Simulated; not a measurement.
# AlH₆NO₂ (built from SMILES N.[OH][AlH][OH]): search for a transition state

Is there a first-order saddle for this four-centre ligand exchange, which should form Al1–N6, H2–H5 and break Al1–H2, H5–N6, and which two structures does it connect?

Program: an electronic-structure code, Gaussian basis. Level of theory: PBE0-D4, def2-SVP first, then def2-TZVP. These are calculated values, not measurements.

152 further runs of the same task are left out: 152 set aside as unsound or not needed.

### 1 Where the work starts

The guess: 10 atoms, charge 0, spin multiplicity 1.

Atoms are counted from 1 here; the program's logs count them from 0.

Bond lengths: Al1–H2 1.738 Å, Al1–O3 1.645 Å, Al1–O4 1.645 Å, Al1–H5 1.712 Å, Al1–N6 1.847 Å, O3–H7 0.942 Å, O4–H8 0.942 Å, N6–H9 1.011 Å, N6–H10 1.011 Å. Angles: H2–Al1–O3 102.0°, H2–Al1–O4 102.0°, H2–Al1–H5 35.1°, H2–Al1–N6 87.2°, O3–Al1–O4 127.8°, O3–Al1–H5 113.1°, O3–Al1–N6 113.4°, O4–Al1–H5 113.2°, O4–Al1–N6 113.4°, H5–Al1–N6 52.1°, Al1–O3–H7 174.9°, Al1–O4–H8 175.1°, Al1–N6–H9 125.2°, Al1–N6–H10 125.2°, H9–N6–H10 107.1°.

Coordinates:

```
Al    0.32090    0.05620   -0.31190
H    -0.08420   -1.63350   -0.30100
O    -0.20750    0.52520   -1.79750
O     1.86720    0.04060    0.24930
H    -0.66860   -1.14110    0.40700
N    -0.94140    0.27460    1.01820
H    -0.43510    0.82880   -2.66000
H     2.77190    0.08070    0.51030
H    -1.88250    0.61770    0.87900
H    -0.74070    0.35080    2.00660
```

Distances that are to change: Al1–N6 1.85 Å, H2–H5 1.04 Å, Al1–H2 1.74 Å, H5–N6 1.57 Å.

### 2 Relaxing the guess with the reacting distances held

File hold/in.yaml:

```yaml
crystal:
  periodic: [false, false, false]
  atoms:
    - {symbol: Al, position_ang: [0.320900, 0.056200, -0.311900]}
    - {symbol: H, position_ang: [-0.084200, -1.633500, -0.301000]}
    - {symbol: O, position_ang: [-0.207500, 0.525200, -1.797500]}
    - {symbol: O, position_ang: [1.867200, 0.040600, 0.249300]}
    - {symbol: H, position_ang: [-0.668600, -1.141100, 0.407000]}
    - {symbol: N, position_ang: [-0.941400, 0.274600, 1.018200]}
    - {symbol: H, position_ang: [-0.435100, 0.828800, -2.660000]}
    - {symbol: H, position_ang: [2.771900, 0.080700, 0.510300]}
    - {symbol: H, position_ang: [-1.882500, 0.617700, 0.879000]}
    - {symbol: H, position_ang: [-0.740700, 0.350800, 2.006600]}
basis:
  gaussian: {orbitals: def2-SVP}
hamiltonian: {xc: pbe0, dispersion: d4}
relax: {f_tol: 0.04, max_steps: 150, escape_saddle: false, constraints: [{distance: [0, 5]}, {distance: [1, 4]}, {distance: [0, 1]}, {distance: [4, 5]}]}
```

The run is started by

```bash
$ dft run in.yaml --threads 4 --pin off --events-out ev --progress --plain --max-ram 9574MiB
```

Further steps of the session: A starting Hessian; Saddle search in the small basis; Saddle search in triple zeta; Checking the order of the point; Relaxing after a step of 0.30 Å one way along the mode; Relaxing after a step of 0.30 Å the other way along the mode.

**Question.** What will these runs give? Wanted: imaginary mode; barrier from the start side; barrier from the end side; energy of the step; pairs that change; zero-point energy at the saddle.

As calculated:

| quantity | value |
| --- | --- |
| imaginary mode | 1234i cm⁻¹ |
| barrier from the start side | 128.3 kJ/mol |
| barrier from the end side | 71.6 kJ/mol |
| energy of the step | +56.7 kJ/mol |
| pairs that change | Al1–N6 tightened, H2–H5 formed, Al1–H2 broken, H5–N6 broken |
| zero-point energy at the saddle | 1.819 eV |

One imaginary mode, 1234i cm⁻¹, makes this a first-order saddle. Going downhill both ways gives the intended start and end. At PBE0-D4/def2-TZVP the electronic barrier is 128.3 kJ/mol, about 52 kT at 298 K, and the step runs 56.7 kJ/mol uphill. With so stiff a mode tunnelling counts: Wigner's rough correction is a factor of 2.5 at 298 K. The ends are the nearest minima, not always the lowest complexes.

Timing: 160 of the runs behind this (inputs of 2 to 10 atoms) needed 0.05 to 70 s of wall time each (median 1.4 s), on 4 threads of Arm Neoverse V2. Among them: PBE0-D4/def2-SVP (5 runs, 10 atoms), 0.65 to 35 s each; PBE0-D4/def2-TZVP relaxation (4 runs, 2 to 8 atoms), 0.1 to 8 s each; PBE0-D4/def2-TZVP (2 runs, 10 atoms), 23 s each; PBE0-D4/def2-TZVP vibrational analysis (7 runs, 2 to 10 atoms), 0.15 to 70 s each. Each time covers all that its run computed. The hosts were shared with other jobs. The program was a development build.
